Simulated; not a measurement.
# H10Si4: levels of theory, part 2 of 2

The task, for H10Si4: compare levels of theory; the runs are relaxing the atoms and phonons.

DFT PBE, Gaussian basis def2-SVP, and further levels as typed in the inputs.

## Step 11: Phonons

It takes the final geometry of step 10.

Input file input.yaml:

```yaml
crystal:
  periodic: [false, false, false]
  atoms:
    - { symbol: Si, position_ang: [0.04613909, 0.15936832, 0.59948407] }
    - { symbol: Si, position_ang: [-0.65145412, 2.05682138, -0.60554617] }
    - { symbol: Si, position_ang: [2.1651212, -0.5639251, -0.12559991] }
    - { symbol: Si, position_ang: [-1.53700924, -1.5735864, 0.42774412] }
    - { symbol: H, position_ang: [0.1565837, 0.54138807, 2.03546385] }
    - { symbol: H, position_ang: [-0.77654465, 1.72578421, -2.04647374] }
    - { symbol: H, position_ang: [-1.96934852, 2.53129699, -0.11609197] }
    - { symbol: H, position_ang: [0.33142607, 3.15877247, -0.45998355] }
    - { symbol: H, position_ang: [3.16663039, 0.52064266, 0.0234887] }
    - { symbol: H, position_ang: [2.61609155, -1.73557321, 0.66522206] }
    - { symbol: H, position_ang: [2.10642007, -0.95624913, -1.55533651] }
    - { symbol: H, position_ang: [-1.68324062, -1.98978663, -0.98890843] }
    - { symbol: H, position_ang: [-2.86064347, -1.12314015, 0.92435856] }
    - { symbol: H, position_ang: [-1.11017144, -2.75181345, 1.2221769] }
basis:
  gaussian: { orbitals: def2-TZVP }
hamiltonian:
  xc: b3lyp
phonons: {}
```

Started as:

```console
$ dft run input.yaml --threads 4 --pin off --max-ram 10240MiB --backend cpu --events-out ev --progress --plain --runs-dir out
```

The log of the run, cut to the lines that bear on the results:

```text
Warning: RAYON_NUM_THREADS=4 ignored (pool sized by the plan → 4); use --threads N
[...]
Functional definition: B3LYP
[...]
1484 factors; their error is unknown
[...]
mean field -31676.74184281 eV, -1164.0987914563 hartree, gradient 7.2e-6 eV, S^2 0.000000; 0 other end points of the search recorded, 0 dependent functions left out
[...]
reference -31676.74220788 eV, -1164.0988048725 hartree; 33, 33 occupied and 175, 175 virtual orbitals, 1484 factors
[...]
reference -31676.74220314 eV, -1164.0988046984 hartree; 33, 33 occupied and 175, 175 virtual orbitals, 1484 factors
[...]
1484 factors; their error is unknown
mean field -31676.74183730 eV, -1164.0987912541 hartree, gradient 1.7e-6 eV, S^2 0.000000; 0 other end points of the search recorded, 0 dependent functions left out
[...]
reference -31676.74220237 eV, -1164.0988046701 hartree; 33, 33 occupied and 175, 175 virtual orbitals, 1484 factors
[...]
1484 factors; their error is unknown
```

## Step 12: More of the same log: b3lypTZVP-v

The log, continued, cut to the lines that bear on the results:

```text
mean field -31676.74183351 eV, -1164.0987911148 hartree, gradient 1.7e-6 eV, S^2 0.000000; 0 other end points of the search recorded, 0 dependent functions left out
[...]
reference -31676.74219857 eV, -1164.0988045305 hartree; 33, 33 occupied and 175, 175 virtual orbitals, 1484 factors
[...]
1484 factors; their error is unknown
[...]
reference -31676.74217074 eV, -1164.0988035078 hartree; 33, 33 occupied and 175, 175 virtual orbitals, 1484 factors
[...]
1484 factors; their error is unknown
mean field -31676.74180676 eV, -1164.0987901315 hartree, gradient 1.7e-6 eV, S^2 0.000000; 0 other end points of the search recorded, 0 dependent functions left out
[...]
reference -31676.74217183 eV, -1164.0988035478 hartree; 33, 33 occupied and 175, 175 virtual orbitals, 1484 factors
```

## Step 13: The log goes on: b3lypTZVP-v

The log, continued, cut to the lines that bear on the results:

```text
[...]
1484 factors; their error is unknown
mean field -31676.74182249 eV, -1164.0987907098 hartree, gradient 1.6e-6 eV, S^2 0.000000; 0 other end points of the search recorded, 0 dependent functions left out
[...]
reference -31676.74218758 eV, -1164.0988041266 hartree; 33, 33 occupied and 175, 175 virtual orbitals, 1484 factors
[...]
1484 factors; their error is unknown
[...]
Atom 13 at    -1.110171    -2.751813     1.222177 Å, force    -0.000030    -0.000218    -0.000140 eV/Å
Dipole moment:     0.001741     0.005907     0.022427 e Å
Vibrations: 73.98 87.07 87.34 94.81 94.89 114.14 335.05 427.45 427.46 440.16 440.26 464.02 571.01 571.06 571.76 710.52 710.63 878.32 878.34 918.83 946.49 949.59 949.60 952.81 952.89 954.56 2176.39 2209.76 2209.76 2215.34 2219.25 2220.14 2220.14 2222.23 2222.24 2225.19 cm⁻¹, zero-point [...]
```

Wall time 2.9 min (4 threads of Intel Xeon Platinum 8488C (Sapphire Rapids), shared host); peak memory 0.67 GiB.

## Step 14: Relaxing the atoms: Hartree-Fock, Gaussian basis def2-SVP

It takes the final geometry of step 2.

Input file input.yaml:

```yaml
crystal:
  periodic: [false, false, false]
  atoms:
    - { symbol: Si, position_ang: [0.04934667, 0.17043441, 0.64113565] }
    - { symbol: Si, position_ang: [-0.64852861, 2.0482265, -0.60165518] }
    - { symbol: Si, position_ang: [2.15595895, -0.56105145, -0.12354209] }
    - { symbol: Si, position_ang: [-1.5303312, -1.56639275, 0.42743451] }
    - { symbol: H, position_ang: [0.16136034, 0.55758993, 2.09698408] }
    - { symbol: H, position_ang: [-0.76346325, 1.67280598, -2.05561446] }
    - { symbol: H, position_ang: [-1.99151328, 2.5343286, -0.12383483] }
    - { symbol: H, position_ang: [0.34606351, 3.17184048, -0.47322814] }
    - { symbol: H, position_ang: [3.18121992, 0.53396269, 0.01063307] }
    - { symbol: H, position_ang: [2.62182767, -1.75845734, 0.66219988] }
    - { symbol: H, position_ang: [2.05535035, -0.94909415, -1.57524998] }
    - { symbol: H, position_ang: [-1.65016303, -1.95968483, -1.02139836] }
    - { symbol: H, position_ang: [-2.88278883, -1.1198378, 0.91699153] }
    - { symbol: H, position_ang: [-1.1043392, -2.77467026, 1.2191423] }
basis:
  gaussian: { orbitals: def2-SVP }
hamiltonian:
  xc: hf
relax:
  f_tol: 0.003
  max_steps: 100
output:
  orbitals: {}
```

Started as:

```console
$ dft run input.yaml --threads 4 --pin off --max-ram 10240MiB --backend cpu --events-out ev --progress --plain --runs-dir out
```

The log of the run, cut to the lines that bear on the results:

```text
Warning: RAYON_NUM_THREADS=4 ignored (pool sized by the plan → 4); use --threads N
[...]
Functional definition: HF
[...]
1253 factors; integrals over basis functions are off by at most 2.6e-4 eV
[...]
mean field -31597.10041077 eV, -1161.1720228118 hartree, gradient 2.2e-5 eV, S^2 0.000000; 0 other end points of the search recorded, 0 dependent functions left out
[...]
reference -31597.10041077 eV, -1161.1720228118 hartree; 33, 33 occupied and 89, 89 virtual orbitals, 1253 factors
[...]
Atom 9 at     2.627363    -1.743531     0.656466 Å, force    -0.000057    -0.000058     0.000043 eV/Å
Atom 10 at     2.088098    -0.952072    -1.556641 Å, force    -0.000154     0.000220     0.000687 eV/Å
Atom 11 at    -1.670583    -1.977161    -0.994843 Å, force     0.000204     0.000318     0.000633 eV/Å
Atom 12 at    -2.872062    -1.132837     0.917913 Å, force    -0.000041     0.000091    -0.000021 eV/Å
Atom 13 at    -1.117884    -2.764949     1.216259 Å, force     0.000087    -0.000018     0.000021 eV/Å
Dipole moment:     0.001654     0.005712     0.021486 e Å
```

Run time: 6.1 s. Hardware: 4 threads of Intel Xeon Platinum 8488C (Sapphire Rapids), shared host; peak memory 0.3 GiB.

Step by step:

```
step  E - E(step 1) (eV)  largest force component (eV/Å)
   1              0.0000                          0.5653
   2             -0.0507                          0.1199
   3             -0.0515                          0.0962
   4             -0.0525                          0.0076
   5             -0.0525                          0.0026
   6             -0.0525                          0.0013
```

Step 1 is the start.

Before: Bond lengths: Si1–Si2 2.357 Å, Si1–Si3 2.357 Å, Si1–Si4 2.357 Å, Si1–H5 1.511 Å, Si2–H6 1.506 Å, Si2–H7 1.506 Å, Si2–H8 1.506 Å, Si3–H9 1.506 Å, Si3–H10 1.506 Å, Si3–H11 1.506 Å, Si4–H12 1.506 Å, Si4–H13 1.506 Å, Si4–H14 1.506 Å. Angles (14 of 24 angles, heavy atoms first): Si2–Si1–Si3 109.9°, Si2–Si1–Si4 109.9°, Si3–Si1–Si4 109.9°, Si1–Si2–H6 109.4°, Si1–Si2–H7 110.7°, Si1–Si2–H8 110.7°, Si2–Si1–H5 109.0°, Si3–Si1–H5 109.0°, Si4–Si1–H5 109.0°, Si1–Si3–H9 110.7°, Si1–Si3–H10 110.7°, Si1–Si3–H11 109.4°, Si1–Si4–H12 109.4°, Si1–Si4–H13 110.7°.

After: Bond lengths: Si1–Si2 2.375 Å, Si1–Si3 2.375 Å, Si1–Si4 2.375 Å, Si1–H5 1.489 Å, Si2–H6 1.484 Å, Si2–H7 1.483 Å, Si2–H8 1.483 Å, Si3–H9 1.483 Å, Si3–H10 1.483 Å, Si3–H11 1.484 Å, Si4–H12 1.484 Å, Si4–H13 1.483 Å, Si4–H14 1.483 Å. Angles (14 of 24 angles, heavy atoms first): Si2–Si1–Si3 110.3°, Si2–Si1–Si4 110.3°, Si3–Si1–Si4 110.3°, Si1–Si2–H6 109.5°, Si1–Si2–H7 110.5°, Si1–Si2–H8 110.5°, Si2–Si1–H5 108.7°, Si3–Si1–H5 108.7°, Si4–Si1–H5 108.7°, Si1–Si3–H9 110.5°, Si1–Si3–H10 110.5°, Si1–Si3–H11 109.5°, Si1–Si4–H12 109.5°, Si1–Si4–H13 110.5°.

## Step 15: Phonons

It takes the final geometry of step 14.

Input file input.yaml:

```yaml
crystal:
  periodic: [false, false, false]
  atoms:
    - { symbol: Si, position_ang: [0.04854236, 0.16772118, 0.63080401] }
    - { symbol: Si, position_ang: [-0.65477018, 2.06734408, -0.60853173] }
    - { symbol: Si, position_ang: [2.17621442, -0.56672219, -0.12601601] }
    - { symbol: Si, position_ang: [-1.54486812, -1.58155219, 0.43016079] }
    - { symbol: H, position_ang: [0.15894099, 0.54914012, 2.06538] }
    - { symbol: H, position_ang: [-0.77130407, 1.70798847, -2.04388215] }
    - { symbol: H, position_ang: [-1.97619515, 2.54018878, -0.12796418] }
    - { symbol: H, position_ang: [0.32940682, 3.16898073, -0.4725774] }
    - { symbol: H, position_ang: [3.17910118, 0.5174606, 0.01347249] }
    - { symbol: H, position_ang: [2.6273627, -1.74353143, 0.65646587] }
    - { symbol: H, position_ang: [2.08809805, -0.95207155, -1.55664136] }
    - { symbol: H, position_ang: [-1.67058318, -1.97716066, -0.99484349] }
    - { symbol: H, position_ang: [-2.87206225, -1.13283725, 0.91791264] }
    - { symbol: H, position_ang: [-1.11788356, -2.76494866, 1.21625851] }
basis:
  gaussian: { orbitals: def2-SVP }
hamiltonian:
  xc: hf
phonons: {}
```

Started as:

```console
$ dft run input.yaml --threads 4 --pin off --max-ram 10240MiB --backend cpu --events-out ev --progress --plain --runs-dir out
```

The log of the run, cut to the lines that bear on the results:

```text
Warning: RAYON_NUM_THREADS=4 ignored (pool sized by the plan → 4); use --threads N
[...]
[... 1 set-up line as earlier in the session ...]
[...]
1250 factors; integrals over basis functions are off by at most 2.6e-4 eV
[...]
mean field -31597.15293995 eV, -1161.1739532236 hartree, gradient 2.2e-5 eV, S^2 0.000000; 0 other end points of the search recorded, 0 dependent functions left out
[...]
reference -31597.15293995 eV, -1161.1739532236 hartree; 33, 33 occupied and 89, 89 virtual orbitals, 1250 factors
[...]
mean field -31597.15293432 eV, -1161.1739530166 hartree, gradient 5.3e-6 eV, S^2 0.000000; 0 other end points of the search recorded, 0 dependent functions left out
[...]
reference -31597.15293432 eV, -1161.1739530166 hartree; 33, 33 occupied and 89, 89 virtual orbitals, 1250 factors
[...]
1250 factors; integrals over basis functions are off by at most 2.6e-4 eV
mean field -31597.15293000 eV, -1161.1739528581 hartree, gradient 6.1e-6 eV, S^2 0.000000; 0 other end points of the search recorded, 0 dependent functions left out
[...]
```

## Step 16: The log goes on: hfSVP-v

The log, continued, cut to the lines that bear on the results:

```text
reference -31597.15293000 eV, -1161.1739528581 hartree; 33, 33 occupied and 89, 89 virtual orbitals, 1250 factors
[...]
1250 factors; integrals over basis functions are off by at most 2.6e-4 eV
mean field -31597.15293174 eV, -1161.1739529218 hartree, gradient 6.0e-6 eV, S^2 0.000000; 0 other end points of the search recorded, 0 dependent functions left out
[...]
1250 factors; integrals over basis functions are off by at most 2.6e-4 eV
mean field -31597.15289956 eV, -1161.1739517393 hartree, gradient 8.1e-6 eV, S^2 0.000000; 0 other end points of the search recorded, 0 dependent functions left out
[...]
reference -31597.15289956 eV, -1161.1739517393 hartree; 33, 33 occupied and 89, 89 virtual orbitals, 1250 factors
[...]
1250 factors; integrals over basis functions are off by at most 2.6e-4 eV
```

## Step 17: The output, continued: hfSVP-v

Output, continued, cut to the lines that bear on the results:

```text
mean field -31597.15291821 eV, -1161.1739524247 hartree, gradient 6.1e-6 eV, S^2 0.000000; 0 other end points of the search recorded, 0 dependent functions left out
[...]
reference -31597.15291821 eV, -1161.1739524247 hartree; 33, 33 occupied and 89, 89 virtual orbitals, 1250 factors
[...]
1250 factors; integrals over basis functions are off by at most 2.6e-4 eV
[...]
Atom 13 at    -1.117884    -2.764949     1.216259 Å, force     0.000088    -0.000018     0.000022 eV/Å
Dipole moment:     0.001653     0.005711     0.021483 e Å
Vibrations: 83.48 94.81 94.83 102.44 102.44 122.67 356.77 457.01 457.02 473.23 473.23 508.27 619.76 619.76 621.52 763.21 763.21 959.86 959.86 1002.98 1018.04 1020.63 1020.64 1025.51 1025.84 1025.84 2287.71 2315.69 2315.69 2318.58 2321.94 2321.94 2322.08 2324.96 2324.97 2332.00 cm⁻¹, [...]
```

Wall time 56 s (4 threads of Intel Xeon Platinum 8488C (Sapphire Rapids), shared host); peak memory 0.3 GiB.

## Step 18: Results

The summary covers parts 1 to 2.

| step | level | energy above the lowest (eV) | charge | 2S+1 typed | ⟨S²⟩ | dipole (D) | time |
| --- | --- | --- | --- | --- | --- | --- | --- |
| 2 | PBE, Gaussian basis def2-SVP | 0.000 | 0 | 1 | 0.00 | 0.09 | 6.8 s |
| 3 | PBE, Gaussian basis def2-SVP | 0.000 | 0 | 1 | 0.00 | 0.09 | 48 s |
| 6 | PBE, Gaussian basis def2-TZVP | 0.000 | 0 | 1 | 0.00 | 0.12 | 11 s |
| 7 | PBE, Gaussian basis def2-TZVP | 0.000 | 0 | 1 | 0.00 | 0.12 | 84 s |
| 10 | B3LYP, Gaussian basis def2-TZVP | 0.000 | 0 | 1 | 0.00 | 0.11 | 23 s |
| 11 | B3LYP, Gaussian basis def2-TZVP | 0.000 | 0 | 1 | 0.00 | 0.11 | 2.9 min |
| 14 | Hartree-Fock, Gaussian basis def2-SVP | 0.000 | 0 | 1 | 0.00 | 0.11 | 6.1 s |
| 15 | Hartree-Fock, Gaussian basis def2-SVP | 0.000 | 0 | 1 | 0.00 | 0.11 | 56 s |

Energies compare only among runs of one formula, size, charge, level and basis; each such set counts from its lowest member.

The rows set the runs side by side; convergence of the settings was not tested in this session.
